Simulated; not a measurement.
**LuHf3B8: a short molecular-dynamics run**

What does LuHf3B8 do over 20 steps of 1.5 fs under a Langevin thermostat at 1200 K? The cell is a defect cell of 12 atoms, taken as it stands, without a relaxation.

Program: an electronic-structure code. Level of theory: DFT PBE, plane waves, PAW, scalar-relativistic, no spin polarisation. These are calculated values, not measurements.

## 1. The starting structure

The cell holds 12 atoms (B8Hf3Lu): a = 4.713 Å, b = 6.340 Å, c = 4.720 Å, α = 109.13°, β = 96.36°, γ = 109.41°.

Coordinates:

```xyz
12
Lattice="3.1426 -0.0050 -3.5127 -3.1416 5.5070 0.0088 3.1474 0.0090 3.5170" Properties=species:S:1:pos:R:3 pbc="T T T"
Hf    0.0533    0.0053   -0.0409
Lu   -1.5496    2.7424    0.0104
Hf    3.1548    0.0242    0.0007
Hf    1.4796    2.7611    0.0004
B     3.1578    1.8246    1.7626
B     1.5191    4.6422    1.8079
B     3.1956    1.8040   -1.7931
B     1.5794    4.6116   -1.7666
B     1.5307    0.9310    1.7275
B    -0.0005    3.6758    1.7502
B     1.5332    0.9402   -1.7484
B    -0.0320    3.6734   -1.8101
```

## 2. Dynamics

input.yaml reads:

```yaml
crystal:
  lattice:
    - [3.142645, -0.005025, -3.512703]
    - [-3.141596, 5.506991, 0.008801]
    - [3.147399, 0.008982, 3.516993]
  atoms:
    - { symbol: Hf, position: [0.014778, 0.000971, 0.003134] }
    - { symbol: Lu, position: [0.001516, 0.497982, 0.00322] }
    - { symbol: Hf, position: [0.503786, 0.00404, 0.503361] }
    - { symbol: Hf, position: [0.486354, 0.501042, 0.484613] }
    - { symbol: B, position: [0.416849, 0.330218, 0.916681] }
    - { symbol: B, position: [0.406043, 0.841841, 0.917501] }
    - { symbol: B, position: [0.927826, 0.327746, 0.416045] }
    - { symbol: B, position: [0.922386, 0.837579, 0.416865] }
    - { symbol: B, position: [0.081835, 0.1682, 0.572511] }
    - { symbol: B, position: [0.084747, 0.666606, 0.580612] }
    - { symbol: B, position: [0.57854, 0.171119, 0.08027] }
    - { symbol: B, position: [0.587009, 0.66747, 0.06994] }
kpoints:
  mp_grid: { grid: [4, 3, 4] }
magnetization:
  spin_polarized: false
scf:
  occupations: { method: fermi_dirac, width: 0.1 }
hamiltonian:
  pseudopotentials: { kind: paw }
  xc: pbe
basis:
  ecutwfc: 420
md:
  timestep: 1.5
  n_steps: 20
  ensemble: nvt_langevin
  temperature: 1200.0
  initial_velocities: maxwell_boltzmann
  seed: 608656
```

Started as:

```sh
dft run input.yaml --threads 2 --pin off --max-ram 2560MiB --backend cpu --events-out ev --progress --plain --runs-dir out
```

The log of the run:

```text
Warning: md: disabling space-group detection — thermal motion breaks the input geometry's symmetry, so no spatial operation reduces the k-mesh or symmetrises the density; time reversal is kept, so that k and −k are solved as one point where they differ and the mesh holds both, and exact exchange and, on two spinor components, a DFT+U term hold to it where the run has them: on two components no moment then forms, and a state that bears one, which a typed moment (crystal.atoms[].spin; refused beside efield: under a hybrid functional) reaches, can lie lower, under hf by electronvolts; crystal.symmetry.detect: false (a key that needs symmetry detection or time reversal refuses this as the deck is read) with time_reversal: false beside it drops time reversal too
Warning: RAYON_NUM_THREADS=2 ignored (pool sized by the plan → 2); use --threads N
Engine: dft, x86_64-unknown-linux-gnu
Pseudopotentials: kind: paw
Pseudopotential: Hf, paw, valence charge 26, recommended cutoff 420 eV (normal), Hf.paw
Pseudopotential: Lu, paw, valence charge 25, recommended cutoff 420 eV (normal), Lu.paw
Pseudopotential: B, paw, valence charge 3, recommended cutoff 420 eV (normal), B.paw
Functional definition: PBE
  parameter kappa = 0.804
  parameter beta = 0.06672455060314922
  exchange = pbe_x(kappa = kappa, mu = beta*pi^2/3)
  correlation = pbe_c(beta = beta)
Crystal: 12 atoms, lattice volume = 121.795 Å³
Basis set: ecut = 420 eV, 2367 PW (Γ), exchange–correlation on 64×90×64 points (8 copies of the dense FFT grid, shifted against one another)
Bands: 77, of which v1, the nominal top of the filled ones, is band 64 counted from 1 (63 counted from 0)
Symmetry: 1 space group operations
k-points: 26 of 48 (time reversal used)
Non-local potential: Hf, projectors of the file, l = 0: 3, l = 1: 2, l = 2: 2, l = 3: 3
Non-local potential: Lu, projectors of the file, l = 0: 3, l = 1: 2, l = 2: 2, l = 3: 3
Non-local potential: B, projectors of the file, l = 0: 2, l = 1: 2, l = 2: 1
PAW form: soft (Blöchl's): semilocal exchange-correlation on the pseudo side does not see the compensation charge
PAW one-centre angular grid: Hf, 590 points (default); XC on 64 Gauss nodes
PAW one-centre angular grid: Lu, 590 points (default); XC on 64 Gauss nodes
PAW one-centre angular grid: B, 110 points (default); XC on 64 Gauss nodes
Initial density: superposition of atomic densities (neutral atoms: chi_scale 0, normalization atom), corrected by the library's trained network
Initial wavefunctions: pseudopotential atomic-orbital guess
Functional: x = pbe(κ = 0.804, μ = 0.2195149727645171), c = pbe(β = 0.06672455060314922)
SCF iter   1: F=—  HF=-63154.715427 eV  |F-HF|=—  |Δ(HF+E_count)|=         —  Δρ=2.23e-3  dr2=5.65e-3  ethr=1.77e-3  ⟨swp⟩=6.5  Hψ=8360  notcnv=0  defer=22
preconditioner: auto → Kerker (q_TF=auto, 2.747 Å⁻¹)  [metal: Δε(μ)=0.060 eV  Ē_g=15.916 eV  σ=0.100 eV  W_gap=0.15  n_scr=36 (ndim 8)  ℏωp=36.7 eV  f_vac=0.000  D(μ)=2.47/eV (n_scr^D=12)]
SCF iter   2: F=—  HF=-63154.711061 eV  |F-HF|=—  |Δ(HF+E_count)|=   4.37e-3  Δρ=1.27e-3  dr2=1.89e-3  ethr=4.45e-6  ⟨swp⟩=3.0  Hψ=4701  notcnv=0  defer=33
SCF iter   3: F=—  HF=-63154.710954 eV  |F-HF|=—  |Δ(HF+E_count)|=   1.07e-4  Δρ=8.62e-4  dr2=8.93e-4  ethr=1.49e-6  ⟨swp⟩=3.0  Hψ=3446  notcnv=0  defer=33
SCF iter   4: F=—  HF=-63154.710685 eV  |F-HF|=—  |Δ(HF+E_count)|=   2.69e-4  Δρ=2.19e-4  dr2=4.68e-5  ethr=7.03e-7  ⟨swp⟩=3.0  Hψ=4318  notcnv=0  defer=33
SCF iter   5: F=—  HF=-63154.710676 eV  |F-HF|=—  |Δ(HF+E_count)|=   8.44e-6  Δρ=1.18e-4  dr2=1.64e-5  ethr=3.68e-8  ⟨swp⟩=2.5  Hψ=3484  notcnv=0  defer=33
SCF iter   6: F=—  HF=-63154.710679 eV  |F-HF|=—  |Δ(HF+E_count)|=   2.66e-6  Δρ=4.16e-5  dr2=2.19e-6  ethr=1.29e-8  ⟨swp⟩=2.0  Hψ=3507  notcnv=0  defer=33
SCF iter   7: F=—  HF=-63154.710673 eV  |F-HF|=—  |Δ(HF+E_count)|=   5.80e-6  Δρ=1.40e-5  dr2=2.72e-7  ethr=1.72e-9  ⟨swp⟩=3.0  Hψ=4234  notcnv=0  defer=33
SCF iter   8: F=—  HF=-63154.710673 eV  |F-HF|=—  |Δ(HF+E_count)|=   2.01e-7  Δρ=7.62e-6  dr2=6.14e-8  ethr=2.14e-10  ⟨swp⟩=3.1  Hψ=4548  notcnv=0  defer=33
SCF iter   9: F=—  HF=-63154.710674 eV  |F-HF|=—  |Δ(HF+E_count)|=   1.26e-8  Δρ=4.94e-6  dr2=2.47e-8  ethr=4.84e-11  ⟨swp⟩=2.9  Hψ=3914  notcnv=0  defer=33
SCF iter  10: F=-63154.710673 eV  HF=-63154.710673 eV  |F-HF|=2.84e-10  |Δ(HF+E_count)|=   2.53e-8  Δρ=1.20e-6  dr2=1.89e-9  ethr=9.45e-12  ⟨swp⟩=6.7  Hψ=10067  notcnv=0
SCF 1 converged in 10 iterations: F = -63154.710673 eV  dr2 = 1.89e-9
md step     0: t =     0.00 fs  T =  1100.0 K  F+E_penalty+E_count = -63154.71067348 eV  E_kin = 1.706232 eV  (10 SCF iters)
[... 14 lines left out ...]
md step     1: t =     1.50 fs  T =  1019.1 K  F+E_penalty+E_count = -63154.66075601 eV  E_kin = 1.580676 eV  (9 SCF iters)
[... 12 lines left out ...]
md step     2: t =     3.00 fs  T =   975.7 K  F+E_penalty+E_count = -63154.56457873 eV  E_kin = 1.513490 eV  (9 SCF iters)
[... 1 line left out ...]
md step     3: t =     4.50 fs  T =   956.6 K  F+E_penalty+E_count = -63154.43447860 eV  E_kin = 1.483770 eV  (9 SCF iters)
md step     4: t =     6.00 fs  T =   838.1 K  F+E_penalty+E_count = -63154.29365364 eV  E_kin = 1.299976 eV  (9 SCF iters)
md step     5: t =     7.50 fs  T =   774.3 K  F+E_penalty+E_count = -63154.15958940 eV  E_kin = 1.200996 eV  (6 SCF iters)
md step     6: t =     9.00 fs  T =   780.0 K  F+E_penalty+E_count = -63154.04570861 eV  E_kin = 1.209822 eV  (8 SCF iters)
md step     7: t =    10.50 fs  T =   708.9 K  F+E_penalty+E_count = -63153.96464118 eV  E_kin = 1.099569 eV  (7 SCF iters)
md step     8: t =    12.00 fs  T =   756.8 K  F+E_penalty+E_count = -63153.91293029 eV  E_kin = 1.173935 eV  (7 SCF iters)
md step     9: t =    13.50 fs  T =   741.6 K  F+E_penalty+E_count = -63153.90001970 eV  E_kin = 1.150289 eV  (8 SCF iters)
md step    10: t =    15.00 fs  T =   754.1 K  F+E_penalty+E_count = -63153.92238530 eV  E_kin = 1.169639 eV  (9 SCF iters)
md step    11: t =    16.50 fs  T =   787.0 K  F+E_penalty+E_count = -63153.97724045 eV  E_kin = 1.220751 eV  (7 SCF iters)
md step    12: t =    18.00 fs  T =   867.6 K  F+E_penalty+E_count = -63154.06510145 eV  E_kin = 1.345723 eV  (8 SCF iters)
md step    13: t =    19.50 fs  T =   903.6 K  F+E_penalty+E_count = -63154.15919380 eV  E_kin = 1.401599 eV  (7 SCF iters)
md step    14: t =    21.00 fs  T =   951.3 K  F+E_penalty+E_count = -63154.24232347 eV  E_kin = 1.475649 eV  (7 SCF iters)
md step    15: t =    22.50 fs  T =  1048.0 K  F+E_penalty+E_count = -63154.30124920 eV  E_kin = 1.625644 eV  (6 SCF iters)
md step    16: t =    24.00 fs  T =  1119.0 K  F+E_penalty+E_count = -63154.32230116 eV  E_kin = 1.735730 eV  (7 SCF iters)
md step    17: t =    25.50 fs  T =  1077.7 K  F+E_penalty+E_count = -63154.29838899 eV  E_kin = 1.671565 eV  (7 SCF iters)
md step    18: t =    27.00 fs  T =  1046.0 K  F+E_penalty+E_count = -63154.24398362 eV  E_kin = 1.622408 eV  (7 SCF iters)
md step    19: t =    28.50 fs  T =  1163.9 K  F+E_penalty+E_count = -63154.16847156 eV  E_kin = 1.805320 eV  (7 SCF iters)
[... 12 lines left out ...]
md step    20: t =    30.00 fs  T =  1095.2 K  F+E_penalty+E_count = -63154.06366854 eV  E_kin = 1.698825 eV  (9 SCF iters)
SCF converged after 9 iterations
Free energy (F): -63154.063669 eV
Harris-Foulkes:  -63154.063669 eV  (|F-HF|=1.04e-8)
Internal energy: -63153.993415 eV  (E = F + TS)
E sigma→0 (E₀):  -63154.028542 eV
Entropy (-TS):   -0.070254 eV (-5.854 meV/atom)
Fermi energy:    19.131397 eV
--- Per-component energies (eV) ---
  E_band       = 526.110771
  E_kinetic    = 2104.705400
  E_local      = -22445.410175  (includes V_loc(G=0)·N_el)
  E_nonlocal   = -3071.738570
  E_hartree    = 10361.362649
  E_xc         = -1388.372173
  E_vxc        = -1380.027428  (∫ρ·V_xc dr)
  E_paw        = -28786.712606  (= ΣΔE_a)
  E_vpaw       = 4595.860655  (= ΣTr[D̂ρ^β])
  E_aug_tail   = 0.000003  (compensation charges beyond the density's cutoff)
  E_ewald      = -19927.827942
  E_smearing   = -0.070254  (= −TS)
  E_closure    = -0.000000  (closes the sum)
  Σ components = -63154.063669   (vs F -63154.063669, Δ=0.00e0)
--- Forces (eV/Å), atoms counted from 1 ---
  atom   1  Hf    -0.47180842     1.75131853    -0.78454997
  atom   2  Lu     1.59925438    -2.67717690     1.34532333
  atom   3  Hf     0.03152443     1.46300208     1.70462836
  atom   4  Hf    -0.15777882    -0.46535687    -0.73251867
  atom   5  B      1.70009148    -1.16331213    -0.03385200
  atom   6  B     -0.89397238     0.02208133     0.69866278
  atom   7  B     -0.30214668     0.98313714    -0.60433317
  atom   8  B      1.38434502    -1.46125477    -0.87699445
  atom   9  B     -1.66329857    -0.82712104    -0.44151515
  atom  10  B     -0.62139543     1.26555268    -0.28420897
  atom  11  B     -0.70565017     0.40609624     0.11009774
  atom  12  B      0.10081816     0.70306121    -0.10075326
  max |Σ_I F_I| component: 2.75e-5 eV/Å
--- MD trajectory: 20 steps, t = 0.0 → 30.0 fs ---
  final state: T = 1095.2 K   F+E_penalty+E_count = -63154.06366854 eV   E_kin = 1.698825 eV
```

Run time: 3 min. Hardware: 2 threads of Intel Xeon Platinum 8375C at 2.90GHz (Ice Lake), shared host; peak memory 0.69 GiB.

## 3. Frames and traces

One step in 2; energies are changes from step 0; msd is the mean square displacement from the start, the centre of mass held:

```tsv
time (fs)	T (K)	potential energy change (meV/atom)	msd Lu (Å²)	msd B (Å²)	msd Hf (Å²)
0.0	1100	0.0	0.000	0.000	0.000
3.0	976	12.2	0.000	0.002	0.000
6.0	838	34.8	0.001	0.007	0.000
9.0	780	55.4	0.003	0.012	0.001
12.0	757	66.5	0.006	0.015	0.001
15.0	754	65.7	0.010	0.017	0.002
18.0	868	53.8	0.014	0.017	0.003
21.0	951	39.0	0.018	0.014	0.004
24.0	1119	32.4	0.023	0.013	0.006
27.0	1046	38.9	0.027	0.013	0.008
30.0	1095	53.9	0.031	0.015	0.010
```

time (fs), T (K) and a bar:
```
      0.0       1100 ##########################
      1.5       1019 ####################
      3.0        976 ##################
      4.5        957 ################
      6.0        838 #########
      7.5        774 ####
      9.0        780 #####
     10.5        709 
     12.0        757 ###
     13.5        742 ##
     15.0        754 ###
     16.5        787 #####
     18.0        868 ##########
     19.5        904 #############
     21.0        951 ################
     22.5       1048 ######################
     24.0       1119 ###########################
     25.5       1078 ########################
     27.0       1046 ######################
     28.5       1164 ##############################
     30.0       1095 #########################
```

## 4. Snapshots as a file

Extended XYZ, with forces in eV/Å:

```xyz
12
Lattice="3.143 -0.005 -3.513 -3.142 5.507 0.009 3.147 0.009 3.517" Properties=species:S:1:pos:R:3:forces:R:3 pbc="T T T" time_fs=3.0 T=976 dE=0.1461
Hf    0.055   -0.002   -0.040   -1.647    0.169    0.952
Lu   -1.554    2.761    0.011   -0.821   -0.153   -0.842
Hf    3.154    0.015   -0.003   -0.326   -0.035   -0.269
Hf    1.485    2.763    0.007    1.819    0.150   -0.368
B     3.173    1.829    1.755   -1.075    0.474   -0.204
B     1.486    4.648    1.850    1.490   -0.640   -1.342
B     3.167    1.829   -1.847   -0.720   -0.186    1.147
B     1.614    4.564   -1.785   -1.150    0.636    0.409
B     1.526    0.914    1.763    1.048   -0.086   -0.245
B    -0.024    3.678    1.729    0.482    0.095    0.351
B     1.517    0.941   -1.762    1.023   -0.363   -0.040
B    -0.009    3.697   -1.802   -0.124   -0.062    0.451
12
Lattice="3.143 -0.005 -3.513 -3.142 5.507 0.009 3.147 0.009 3.517" Properties=species:S:1:pos:R:3:forces:R:3 pbc="T T T" time_fs=7.5 T=774 dE=0.5511
Hf    0.055   -0.013   -0.034   -1.691    0.639    1.054
Lu   -1.566    2.788    0.008   -0.855   -1.079   -1.199
Hf    3.152   -0.002   -0.010   -0.316    0.390   -0.069
Hf    1.495    2.766    0.012    1.610   -0.158   -0.337
B     3.171    1.865    1.758   -1.069   -0.183   -0.220
B     1.476    4.625    1.893    1.550   -0.114   -2.010
B     3.133    1.852   -1.904   -0.104   -0.977    1.803
B     1.647    4.495   -1.799   -2.118    2.141    0.748
B     1.545    0.880    1.818    0.604    0.557   -0.954
B    -0.062    3.673    1.710    1.717   -0.402    0.588
B     1.496    0.935   -1.785    1.149   -0.164    0.260
B     0.011    3.725   -1.784   -0.477   -0.648    0.336
12
Lattice="3.143 -0.005 -3.513 -3.142 5.507 0.009 3.147 0.009 3.517" Properties=species:S:1:pos:R:3:forces:R:3 pbc="T T T" time_fs=12.0 T=757 dE=0.7977
Hf    0.053   -0.024   -0.028   -1.504    0.978    0.897
Lu   -1.580    2.817    0.005   -0.833   -1.924   -1.091
Hf    3.150   -0.017   -0.015   -0.315    0.814    0.149
Hf    1.505    2.768    0.019    1.283   -0.376   -0.364
B     3.136    1.919    1.772   -0.345   -1.244   -0.333
B     1.503    4.589    1.888    0.939    0.630   -2.026
B     3.109    1.858   -1.927    0.132   -1.244    2.039
B     1.640    4.470   -1.808   -2.021    2.793    0.998
B     1.575    0.870    1.869    0.053    0.861   -1.527
B    -0.084    3.667    1.706    2.266   -0.625    0.667
B     1.487    0.921   -1.809    1.022    0.210    0.562
B     0.018    3.738   -1.754   -0.677   -0.872    0.029
12
Lattice="3.143 -0.005 -3.513 -3.142 5.507 0.009 3.147 0.009 3.517" Properties=species:S:1:pos:R:3:forces:R:3 pbc="T T T" time_fs=15.0 T=754 dE=0.7883
Hf    0.050   -0.031   -0.022   -1.315    1.095    0.676
Lu   -1.592    2.836    0.001   -0.724   -2.346   -0.735
Hf    3.151   -0.024   -0.019   -0.329    0.974    0.327
Hf    1.512    2.769    0.023    1.028   -0.492   -0.401
B     3.107    1.944    1.788    0.200   -1.751   -0.446
B     1.533    4.573    1.869    0.305    0.954   -1.793
B     3.099    1.847   -1.926    0.194   -1.074    2.002
B     1.621    4.476   -1.803   -1.389    2.612    1.010
B     1.595    0.878    1.892   -0.339    0.796   -1.746
B    -0.086    3.653    1.715    1.979   -0.367    0.585
B     1.490    0.911   -1.826    0.890    0.386    0.762
B     0.007    3.735   -1.729   -0.500   -0.786   -0.243
12
Lattice="3.143 -0.005 -3.513 -3.142 5.507 0.009 3.147 0.009 3.517" Properties=species:S:1:pos:R:3:forces:R:3 pbc="T T T" time_fs=18.0 T=868 dE=0.6456
Hf    0.044   -0.038   -0.014   -1.183    1.194    0.444
Lu   -1.604    2.853   -0.001   -0.500   -2.597   -0.217
Hf    3.150   -0.031   -0.026   -0.312    1.109    0.558
Hf    1.517    2.771    0.027    0.749   -0.578   -0.419
B     3.078    1.957    1.799    0.698   -1.994   -0.485
B     1.558    4.571    1.847   -0.259    1.023   -1.487
B     3.098    1.827   -1.903    0.184   -0.684    1.737
B     1.594    4.498   -1.786   -0.575    2.036    0.834
B     1.608    0.902    1.899   -0.699    0.436   -1.736
B    -0.077    3.635    1.735    1.325    0.137    0.350
B     1.499    0.912   -1.833    0.707    0.312    0.859
B    -0.013    3.718   -1.711   -0.136   -0.394   -0.440
12
Lattice="3.143 -0.005 -3.513 -3.142 5.507 0.009 3.147 0.009 3.517" Properties=species:S:1:pos:R:3:forces:R:3 pbc="T T T" time_fs=22.5 T=1048 dE=0.4094
Hf    0.033   -0.047    0.003   -0.994    1.355    0.019
Lu   -1.625    2.874   -0.009    0.107   -2.756    0.685
Hf    3.143   -0.037   -0.035   -0.181    1.211    0.888
Hf    1.529    2.773    0.032    0.337   -0.593   -0.425
B     3.061    1.951    1.804    1.123   -1.908   -0.393
B     1.585    4.579    1.800   -0.824    0.806   -0.802
B     3.104    1.791   -1.838    0.167    0.138    1.007
B     1.566    4.572   -1.750    0.243    0.577    0.352
B     1.619    0.937    1.886   -1.034   -0.143   -1.412
B    -0.051    3.618    1.769    0.364    0.770   -0.087
B     1.524    0.911   -1.830    0.307    0.176    0.830
B    -0.036    3.683   -1.689    0.386    0.367   -0.662
12
Lattice="3.143 -0.005 -3.513 -3.142 5.507 0.009 3.147 0.009 3.517" Properties=species:S:1:pos:R:3:forces:R:3 pbc="T T T" time_fs=27.0 T=1046 dE=0.4667
Hf    0.021   -0.050    0.023   -0.710    1.540   -0.442
Lu   -1.648    2.889   -0.016    0.973   -2.744    1.203
Hf    3.133   -0.043   -0.046   -0.035    1.337    1.351
Hf    1.543    2.774    0.038    0.010   -0.529   -0.591
B     3.054    1.947    1.803    1.616   -1.599   -0.228
B     1.591    4.590    1.741   -0.901    0.442    0.084
B     3.135    1.769   -1.752   -0.151    0.706    0.064
B     1.530    4.651   -1.700    1.035   -0.774   -0.396
B     1.643    0.970    1.856   -1.499   -0.632   -0.880
B    -0.024    3.604    1.779   -0.275    1.257   -0.280
B     1.565    0.900   -1.800   -0.250    0.248    0.470
B    -0.030    3.672   -1.707    0.187    0.748   -0.354
12
Lattice="3.143 -0.005 -3.513 -3.142 5.507 0.009 3.147 0.009 3.517" Properties=species:S:1:pos:R:3:forces:R:3 pbc="T T T" time_fs=30.0 T=1095 dE=0.6470
Hf    0.013   -0.051    0.036   -0.472    1.751   -0.785
Lu   -1.664    2.897   -0.021    1.599   -2.677    1.345
Hf    3.126   -0.048   -0.055    0.032    1.463    1.705
Hf    1.550    2.776    0.041   -0.158   -0.465   -0.733
B     3.063    1.934    1.792    1.700   -1.163   -0.034
B     1.591    4.611    1.701   -0.894    0.022    0.699
B     3.153    1.764   -1.695   -0.302    0.983   -0.604
B     1.510    4.697   -1.672    1.384   -1.461   -0.877
B     1.654    0.988    1.825   -1.663   -0.827   -0.442
B    -0.004    3.614    1.774   -0.621    1.266   -0.284
B     1.598    0.894   -1.770   -0.706    0.406    0.110
B    -0.029    3.675   -1.725    0.101    0.703   -0.101
```

## 5. Outcome

```
                             quantity                           value
                               length              20 steps of 1.5 fs
     temperature, first and last step                 1100 and 1095 K
             temperature, second half  mean 983 K, from 754 to 1164 K
        potential energy, second half     +46 meV/atom from the start
mean square displacement, second half  Lu 0.020, B 0.015, Hf 0.006 Å²
```

**Reading.** Against a set 1200 K the second half averages 983 K, going from 754 to 1095 K over that half. No atom gets farther than 0.19 Å from its start, with the drift of the whole removed, against a typical distance of 1.8 Å between sites at the start. 30 fs on 12 atoms is far too short and small for converged averages.
